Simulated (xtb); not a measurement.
# GFN2-xTB run of C3H5GeN (SMILES C#C/C=[N]/[GeH3])

What is the vertical ionisation energy of C3H5GeN at GFN2-xTB? 

The calculation is run with xtb 6.7.1.

14 further runs of the same task are left out: 14 set aside as unsound or not needed.

### 1 The molecule

The species is C3H5GeN (10 atoms), meant as a singlet with charge 0. SMILES: `C#C/C=[N]/[GeH3]`. Geometry: a GFN2-xTB relaxation, a rough one for these elements and not checked as a minimum.

Bond lengths: C1–C2 1.202 Å, C2–C3 1.416 Å, C3–N4 1.261 Å, N4–Ge5 1.808 Å, C1–H6 1.050 Å, C3–H7 1.100 Å, Ge5–H8 1.490 Å, Ge5–H9 1.490 Å, Ge5–H10 1.507 Å. Some angles: C1–C2–C3 179.4°, C2–C3–N4 121.6°, C3–N4–Ge5 130.9°, C2–C1–H6 179.7°, C2–C3–H7 113.7°, N4–C3–H7 124.8°, N4–Ge5–H8 104.8°, N4–Ge5–H9 104.8°, N4–Ge5–H10 116.2°, H8–Ge5–H9 110.1°.

### 2 Energy and forces at GFN2-xTB

The input, geom.xyz:

```xyz
10
C3H5GeN
C     -2.658420     1.472790    -0.755480
C     -1.543450     1.050520    -0.604560
C     -0.226190     0.558110    -0.440540
N      0.030010    -0.393340     0.346760
Ge     1.590460    -1.215390     0.743390
H     -3.630400     1.847680    -0.887000
H      0.520750     1.081030    -1.056360
H      1.734500    -1.065350     2.218590
H      1.366670    -2.646080     0.392930
H      2.816060    -0.689970     0.042270
```

The run is started by

```bash
$ xtb --gfn 2 --json --grad --parallel 1 -- geom.xyz > geom.out
```

The log of the run:

```text
* xtb version 6.7.1
[...]
          :  # basis functions                  31          :
[...]
          :  # electrons                        26          :
[...]
          :  Hamiltonian                  GFN2-xTB          :
[...]
          :  net charge                          0          :
          :  unpaired electrons                  0          :
[...]
   *** convergence criteria satisfied after 13 iterations ***
[...]
         ::                     SUMMARY                     ::
         :::::::::::::::::::::::::::::::::::::::::::::::::::::
         :: total energy             -13.710900424374 Eh    ::
         :: gradient norm              0.000601092320 Eh/a0 ::
         :: HOMO-LUMO gap              2.499954363463 eV    ::
         ::.................................................::
         :: SCC energy               -13.960247342406 Eh    ::
         :: -> isotropic ES            0.006417809346 Eh    ::
         :: -> anisotropic ES          0.001074792884 Eh    ::
         :: -> anisotropic XC          0.017889663003 Eh    ::
         :: -> dispersion             -0.005619381743 Eh    ::
         :: repulsion energy           0.249346918032 Eh    ::
         :: add. restraining           0.000000000000 Eh    ::
         :: total charge               0.000000000000 e     ::
         :::::::::::::::::::::::::::::::::::::::::::::::::::::
[...]
        13        2.0000           -0.3727198             -10.1422 (HOMO)
        14                         -0.2808482              -7.6423 (LUMO)
[...]
     #   Z          covCN         q      C6AA      α(0)
     1   6          1.909    -0.072    33.078     9.288
     2   6          1.976    -0.011    31.343     9.041
     3   6          2.874     0.121    25.342     8.252
     4   7          1.759    -0.236    26.971     7.688
     5  32          3.709     0.138   169.040    23.343
     6   1          0.928     0.096     1.821     2.110
     7   1          0.923     0.025     2.659     2.550
     8   1          0.940    -0.016     3.347     2.860
     9   1          0.940    -0.016     3.346     2.860
    10   1          0.936    -0.029     3.610     2.971
[...]
molecular dipole:
                 x           y           z       tot (Debye)
 q only:       -0.139       0.300      -0.238
   full:       -0.012       0.532      -0.470       1.805
molecular quadrupole (traceless):
[...]
          | TOTAL ENERGY              -13.710900424374 Eh   |
          | GRADIENT NORM               0.000601092320 Eh/α |
          | HOMO-LUMO GAP               2.499954363463 eV   |
           -------------------------------------------------
[...]
```

Standard error:

```text
normal termination of xtb
```

It took 0.034 s on 1 thread of Arm Neoverse N1, shared host.

### 3 The doublet cation

The input, detailed.inp:

```
$chrg 1
$spin 1
$end
```

The input, in.coord:

```
$coord angs
    -2.6584200     1.4727900    -0.7554800  C
    -1.5434500     1.0505200    -0.6045600  C
    -0.2261900     0.5581100    -0.4405400  C
     0.0300100    -0.3933400     0.3467600  N
     1.5904600    -1.2153900     0.7433900  Ge
    -3.6304000     1.8476800    -0.8870000  H
     0.5207500     1.0810300    -1.0563600  H
     1.7345000    -1.0653500     2.2185900  H
     1.3666700    -2.6460800     0.3929300  H
     2.8160600    -0.6899700     0.0422700  H
$end
```

The run is started by

```bash
$ xtb --grad -I detailed.inp --gfn 2 --json -- in.coord > in.out
```

The log of the run:

```text
* xtb version 6.7.1
[...]
          :  # basis functions                  31          :
[...]
          :  # electrons                        25          :
[...]
          :  Hamiltonian                  GFN2-xTB          :
[...]
          :  net charge                          1          :
          :  unpaired electrons                  1          :
[...]
   *** convergence criteria satisfied after 19 iterations ***
[...]
         ::                     SUMMARY                     ::
         :::::::::::::::::::::::::::::::::::::::::::::::::::::
         :: total energy             -13.212478439520 Eh    ::
         :: gradient norm              0.064157271190 Eh/a0 ::
         :: HOMO-LUMO gap              3.037324029059 eV    ::
         ::.................................................::
         :: SCC energy               -13.461825357552 Eh    ::
         :: -> isotropic ES            0.093843739116 Eh    ::
         :: -> anisotropic ES         -0.014548679465 Eh    ::
         :: -> anisotropic XC          0.017167908134 Eh    ::
         :: -> dispersion             -0.004589203246 Eh    ::
         :: repulsion energy           0.249346918032 Eh    ::
         :: add. restraining           0.000000000000 Eh    ::
         :: total charge               1.000000000000 e     ::
         :::::::::::::::::::::::::::::::::::::::::::::::::::::
[...]
        13        1.0602           -0.6130840             -16.6829 (HOMO)
        14                         -0.5014644             -13.6455 (LUMO)
[...]
     #   Z          covCN         q      C6AA      α(0)
     1   6          1.909     0.009    30.873     8.973
     2   6          1.976     0.039    30.073     8.856
     3   6          2.874     0.129    25.174     8.225
     4   7          1.759    -0.034    22.584     7.035
     5  32          3.709     0.140   168.984    23.339
     6   1          0.928     0.187     1.164     1.687
     7   1          0.923     0.188     1.162     1.686
     8   1          0.940     0.100     1.782     2.087
     9   1          0.940     0.099     1.791     2.092
    10   1          0.936     0.143     1.440     1.876
[...]
molecular dipole:
                 x           y           z       tot (Debye)
 q only:        0.450       0.096      -0.174
   full:        0.557       0.329      -0.399       1.932
molecular quadrupole (traceless):
[...]
          | TOTAL ENERGY              -13.212478439520 Eh   |
          | GRADIENT NORM               0.064157271190 Eh/α |
          | HOMO-LUMO GAP               3.037324029059 eV   |
           -------------------------------------------------
[...]
```

Standard error:

```text
normal termination of xtb
```

Run time: 0.039 s. Hardware: 1 thread of Arm Neoverse N1, shared host.

### 4 Outcome

Level: GFN2-xTB.

```
                                          quantity          value
                     singlet C3H5GeN: total energy   -13.71090 Eh
                    singlet C3H5GeN: dipole moment         1.80 D
                      singlet C3H5GeN: HOMO energy      -10.14 eV
                      singlet C3H5GeN: LUMO energy       -7.64 eV
                    singlet C3H5GeN: HOMO–LUMO gap        2.50 eV
                singlet C3H5GeN: dispersion energy  -14.75 kJ/mol
         singlet C3H5GeN: largest force on an atom     0.021 eV/Å
   singlet C3H5GeN: mean polarisability (D4 model)     71.0 bohr³
                      doublet cation: total energy   -13.21248 Eh
       doublet cation: HOMO energy (partly filled)      -16.68 eV
                       doublet cation: LUMO energy      -13.65 eV
                 doublet cation: dispersion energy  -12.05 kJ/mol
          doublet cation: largest force on an atom     2.045 eV/Å
    doublet cation: mean polarisability (D4 model)     65.9 bohr³
vertical ionisation energy (to the doublet cation)      13.563 eV
```

In words: The vertical ionisation energy comes to 13.56 eV (313 kcal/mol). No empirical shift is applied, and without it xTB methods put this difference several eV too high. Mulliken charges (doublet cation) run from -0.03 on N4 to +0.19 on H7.
